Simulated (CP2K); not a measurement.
# C2H7AlO (SMILES C[CH2][AlH][OH]) at BLYP-D3(BJ)/DZVP-MOLOPT-SR-GTH (core potential)

Aim: the energy change on altering one bond length of C2H7AlO at BLYP-D3(BJ)/DZVP-MOLOPT-SR-GTH (core potential), from 2 runs. 

The results are computed with CP2K 2026.2.

1 further run of the same task is left out (set aside as unsound or not needed).

### 1 The system as given

C2H7AlO: 11 atoms, total charge 0, spin state singlet. As SMILES, `C[CH2][AlH][OH]`. The coordinates come from a PBE0-D4/def2-TZVP relaxation. This is one conformer, not always the lowest.

Bond lengths: C1–C2 1.529 Å, C2–Al3 1.957 Å, Al3–O4 1.701 Å, C1–H5 1.094 Å, C1–H6 1.094 Å, C1–H7 1.094 Å, C2–H8 1.098 Å, C2–H9 1.098 Å, Al3–H10 1.582 Å, O4–H11 0.956 Å. Some angles: C1–C2–Al3 116.3°, C2–Al3–O4 121.1°, C1–C2–H8 110.2°, C1–C2–H9 110.2°, Al3–C2–H8 107.6°, Al3–C2–H9 107.6°, C2–C1–H5 111.7°, C2–C1–H6 112.3°, C2–C1–H7 111.7°, C2–Al3–H10 123.9°.

### 2 A single-point energy at BLYP-D3(BJ)/DZVP-MOLOPT-SR-GTH (core potential)

calc.inp reads:

```
&GLOBAL
    PROJECT_NAME calc
    RUN_TYPE ENERGY
    PRINT_LEVEL MEDIUM
&END GLOBAL

&FORCE_EVAL
    METHOD Quickstep
    &DFT
        BASIS_SET_FILE_NAME BASIS_MOLOPT
        POTENTIAL_FILE_NAME GTH_POTENTIALS
        CHARGE 0
        MULTIPLICITY 1
        ! Quickstep
        &QS
            METHOD GPW
            EPS_DEFAULT 1.0E-10
        &END QS
        &MGRID
            CUTOFF 400
            REL_CUTOFF 50
            NGRIDS 4
        &END MGRID
        &POISSON
            PERIODIC NONE
            POISSON_SOLVER MULTIPOLE
        &END POISSON
        ! self-consistent field
        &SCF
            SCF_GUESS ATOMIC
            EPS_SCF 1.0E-06
            MAX_SCF 50
            &OT ON
                MINIMIZER DIIS
                PRECONDITIONER FULL_SINGLE_INVERSE
            &END OT
            &OUTER_SCF
                EPS_SCF 1.0E-06
                MAX_SCF 5
            &END OUTER_SCF
        &END SCF
        &XC
            &XC_FUNCTIONAL BLYP
            &END XC_FUNCTIONAL
            &VDW_POTENTIAL
                POTENTIAL_TYPE PAIR_POTENTIAL
                &PAIR_POTENTIAL
                    TYPE DFTD3(BJ)
                    PARAMETER_FILE_NAME dftd3.dat
                    REFERENCE_FUNCTIONAL BLYP
                    R_CUTOFF 15
                &END PAIR_POTENTIAL
            &END VDW_POTENTIAL
        &END XC
        &PRINT
            &MOMENTS
                PERIODIC F
                REFERENCE COM
                MAX_MOMENT 1
            &END MOMENTS
            &MO_CUBES
                NLUMO 5
                NHOMO -1
                WRITE_CUBE F
            &END MO_CUBES
            &HIRSHFELD OFF
            &END HIRSHFELD
        &END PRINT
    &END DFT
    ! atoms, cell and kinds
    &SUBSYS
        &CELL
            ABC [angstrom] 11.4 10.2 10.9
            PERIODIC NONE
        &END CELL
        &COORD
            UNIT bohr
            C     -2.1006196     1.5673388     0.2010669
            C      0.3324028     0.7332137     1.5155604
            Al     2.3706614    -1.7912714    -0.2604043
            O      1.4411051    -2.9797202    -3.0978280
            H     -3.3844995    -0.0224877    -0.1109269
            H     -3.1418587     2.9763186     1.2993757
            H     -1.7207846     2.4061883    -1.6495419
            H     -0.0931635    -0.0188973     3.4028298
            H      1.5473078     2.3750078     1.8857577
            H      4.9554288    -2.8774860     0.7793231
            H     -0.0827700    -2.4757302    -3.9264729
        &END COORD
        &TOPOLOGY
            &CENTER_COORDINATES
            &END CENTER_COORDINATES
        &END TOPOLOGY
        &KIND C
            BASIS_SET DZVP-MOLOPT-SR-GTH-q4
            POTENTIAL GTH-BLYP-q4
        &END KIND
        &KIND Al
            BASIS_SET DZVP-MOLOPT-SR-GTH-q3
            POTENTIAL GTH-BLYP-q3
        &END KIND
        &KIND O
            BASIS_SET DZVP-MOLOPT-SR-GTH-q6
            POTENTIAL GTH-BLYP-q6
        &END KIND
        &KIND H
            BASIS_SET DZVP-MOLOPT-SR-GTH-q1
            POTENTIAL GTH-BLYP-q1
        &END KIND
    &END SUBSYS
&END FORCE_EVAL
```

The run is started by

```
OMP_NUM_THREADS=1 cp2k.psmp calc.inp > calc.out
```

The program printed:

```text
CP2K| version string:                                       CP2K version 2026.2
[...]
 GLOBAL| Method name                                                        CP2K
[...]
 GLOBAL| Run type                                                         ENERGY
[...]
 DFT| Spin restricted Kohn-Sham (RKS) calculation                            RKS
 DFT| Multiplicity                                                             1
[...]
 DFT| Charge                                                                   0
[...]
 FUNCTIONAL| BECKE88:
 FUNCTIONAL| LYP:
[...]
 QS| Method:                                                                 GPW
[...]
 QS| Density cutoff [a.u.]:                                                200.0
[...]
 QS| Relative density cutoff [a.u.]:                                        25.0
[...]
                             - Atoms:                                         11
[...]
                             - Spherical basis functions:                     87
[...]
 Number of electrons:                                                         24
[...]
     1 OT DIIS     0.80E-01    1.1     0.16296585       -30.2390964879 -3.02E+01
[...]
     3 OT DIIS     0.80E-01    1.2     0.00000055       -33.5853896233 -8.36E-10
  *** SCF run converged in     3 steps ***
[...]
  Overlap energy of the core charge distribution:               0.00000135249820
  Self energy of the core charge distribution:                -83.93685995958658
  Core Hamiltonian energy:                                     25.19537155857386
  Hartree energy:                                              35.44188748861129
  Exchange-correlation energy:                                -10.27125803883611
  Dispersion energy:                                           -0.01453202457250
  Total energy:                                               -33.58538962331183
[...]
                     Mulliken Population Analysis
 #  Atom  Element  Kind  Atomic population                           Net charge
       1     C        1          4.256247                             -0.256247
       2     C        1          4.278274                             -0.278274
       3     Al       2          2.490210                              0.509790
       4     O        3          6.457031                             -0.457031
       5     H        4          0.936051                              0.063949
       6     H        4          0.930553                              0.069447
       7     H        4          0.935910                              0.064090
       8     H        4          0.940585                              0.059415
       9     H        4          0.940260                              0.059740
      10     H        4          0.951495                              0.048505
      11     H        4          0.883382                              0.116618
 # Total charge                             24.000000                 -0.000000
[...]
 HOMO - LUMO gap [eV] :    5.166951
 ENERGY| Total FORCE_EVAL ( QS ) energy [hartree]            -33.585389623311833
[...]
```

Wall time 66 s (1 thread of Arm Neoverse V2, shared host); peak memory 0.99 GiB.

### 3 The distorted shape

molecule.xyz reads:

```xyz
11

C     -1.497879     0.961830    -0.102296
C      0.175900     0.388000     0.802000
Al     1.254500    -0.947900    -0.137800
O      0.762600    -1.576800    -1.639300
H     -2.177279     0.120530    -0.267396
H     -2.048879     1.707430     0.478904
H     -1.296879     1.405730    -1.081596
H     -0.049300    -0.010000     1.800700
H      0.818800     1.256800     0.997900
H      2.622300    -1.522700     0.412400
H     -0.043800    -1.310100    -2.077800
```

gas.inp reads:

```
&GLOBAL
    PROJECT gas
    RUN_TYPE ENERGY
    PRINT_LEVEL MEDIUM
&END GLOBAL

&FORCE_EVAL
    METHOD Quickstep
    &DFT
        BASIS_SET_FILE_NAME BASIS_MOLOPT
        POTENTIAL_FILE_NAME GTH_POTENTIALS
        ! Quickstep
        &QS
            METHOD GPW
            EPS_DEFAULT 1.0E-10
        &END QS
        ! real-space grids
        &MGRID
            CUTOFF 400
            REL_CUTOFF 50
            NGRIDS 4
        &END MGRID
        &POISSON
            PERIODIC NONE
            POISSON_SOLVER MULTIPOLE
        &END POISSON
        ! SCF settings
        &SCF
            SCF_GUESS ATOMIC
            EPS_SCF 1.0E-06
            MAX_SCF 150
            ADDED_MOS 3
            &DIAGONALIZATION
                ALGORITHM STANDARD
            &END DIAGONALIZATION
            &MIXING
                METHOD BROYDEN_MIXING
                ALPHA 0.3
                NBUFFER 8
            &END MIXING
        &END SCF
        ! functional
        &XC
            &XC_FUNCTIONAL BLYP
            &END XC_FUNCTIONAL
            &VDW_POTENTIAL
                POTENTIAL_TYPE PAIR_POTENTIAL
                &PAIR_POTENTIAL
                    TYPE DFTD3(BJ)
                    PARAMETER_FILE_NAME dftd3.dat
                    REFERENCE_FUNCTIONAL BLYP
                    R_CUTOFF 15
                &END PAIR_POTENTIAL
            &END VDW_POTENTIAL
        &END XC
        &PRINT
            &MOMENTS
                PERIODIC F
                REFERENCE COM
                MAX_MOMENT 1
            &END MOMENTS
            &MO ON
                ENERGIES T
                OCCUPATION_NUMBERS T
                NDIGITS 6
                &EACH
                    QS_SCF 0
                &END EACH
                ADD_LAST NUMERIC
            &END MO
            &HIRSHFELD OFF
            &END HIRSHFELD
        &END PRINT
    &END DFT
    &SUBSYS
        &CELL
            ABC 11.8 10.3 10.9
            PERIODIC NONE
        &END CELL
        &TOPOLOGY
            COORD_FILE_NAME molecule.xyz
            COORD_FILE_FORMAT XYZ
            &CENTER_COORDINATES
            &END CENTER_COORDINATES
        &END TOPOLOGY
        &KIND C
            BASIS_SET DZVP-MOLOPT-SR-GTH-q4
            POTENTIAL GTH-BLYP-q4
        &END KIND
        &KIND Al
            BASIS_SET DZVP-MOLOPT-SR-GTH-q3
            POTENTIAL GTH-BLYP-q3
        &END KIND
        &KIND O
            BASIS_SET DZVP-MOLOPT-SR-GTH-q6
            POTENTIAL GTH-BLYP-q6
        &END KIND
        &KIND H
            BASIS_SET DZVP-MOLOPT-SR-GTH-q1
            POTENTIAL GTH-BLYP-q1
        &END KIND
    &END SUBSYS
&END FORCE_EVAL
```

The run is started by

```
OMP_NUM_THREADS=1 cp2k.psmp -i gas.inp -o gas.out
```

The program printed:

```text
CP2K| version string:                                       CP2K version 2026.2
[...]
 GLOBAL| Method name                                                        CP2K
[...]
 GLOBAL| Run type                                                         ENERGY
[...]
 DFT| Spin restricted Kohn-Sham (RKS) calculation                            RKS
 DFT| Multiplicity                                                             1
[...]
 DFT| Charge                                                                   0
[...]
 FUNCTIONAL| BECKE88:
 FUNCTIONAL| LYP:
[...]
 QS| Method:                                                                 GPW
[...]
 QS| Density cutoff [a.u.]:                                                200.0
[...]
 QS| Relative density cutoff [a.u.]:                                        25.0
[...]
                             - Atoms:                                         11
[...]
                             - Spherical basis functions:                     87
[...]
 Number of electrons:                                                         24
[...]
     1 NoMix/Diag. 0.30E+00    1.1     1.05776249       -32.3483921684 -3.23E+01
[...]
    21 Broy./Diag. 0.30E+00    1.5     0.00000064       -33.5431645497 -4.55E-07
  *** SCF run converged in    21 steps ***
[...]
  Overlap energy of the core charge distribution:               0.00000134404467
  Self energy of the core charge distribution:                -83.93685995958658
  Core Hamiltonian energy:                                     24.82726690219752
  Hartree energy:                                              35.73127661646488
  Exchange-correlation energy:                                -10.15077898225402
  Dispersion energy:                                           -0.01407047058454
  Total energy:                                               -33.54316454971807
[...]
                     Mulliken Population Analysis
 #  Atom  Element  Kind  Atomic population                           Net charge
       1     C        1          4.217094                             -0.217094
       2     C        1          4.290366                             -0.290366
       3     Al       2          2.498893                              0.501107
       4     O        3          6.458196                             -0.458196
       5     H        4          0.935619                              0.064381
       6     H        4          0.932383                              0.067617
       7     H        4          0.935461                              0.064539
       8     H        4          0.950133                              0.049867
       9     H        4          0.949746                              0.050254
      10     H        4          0.950148                              0.049852
      11     H        4          0.881961                              0.118039
 # Total charge                             24.000000                 -0.000000
[...]
 ENERGY| Total FORCE_EVAL ( QS ) energy [hartree]            -33.543164549718071
[...]
```

It took 32 s on 1 thread of Arm Neoverse V2, shared host; peak memory 1.8 GiB.

### 4 Outcome

At BLYP-D3(BJ)/DZVP-MOLOPT-SR-GTH (core potential):

| quantity | value |
| --- | --- |
| first shape: total energy | -33.58539 Eh |
| first shape: dipole moment | 1.67 D |
| first shape: HOMO energy | -6.03 eV |
| first shape: LUMO energy | -0.86 eV |
| first shape: HOMO–LUMO gap | 5.17 eV |
| first shape: dispersion energy | -38.15 kJ/mol |
| distorted shape: total energy | -33.54316 Eh |
| distorted shape: dipole moment | 1.59 D |
| distorted shape: HOMO energy | -6.25 eV |
| distorted shape: LUMO energy | -0.84 eV |
| distorted shape: HOMO–LUMO gap | 5.40 eV |
| distorted shape: dispersion energy | -36.94 kJ/mol |
| energy change with the C1–C2 bond stretched from 1.529 to 1.987 Å | 1.149 eV |

With the C1–C2 bond stretched from 1.529 to 1.987 Å the energy rises by 1.15 eV (111 kJ/mol). The first shape isn't relaxed at this level, so the change isn't measured from a minimum.
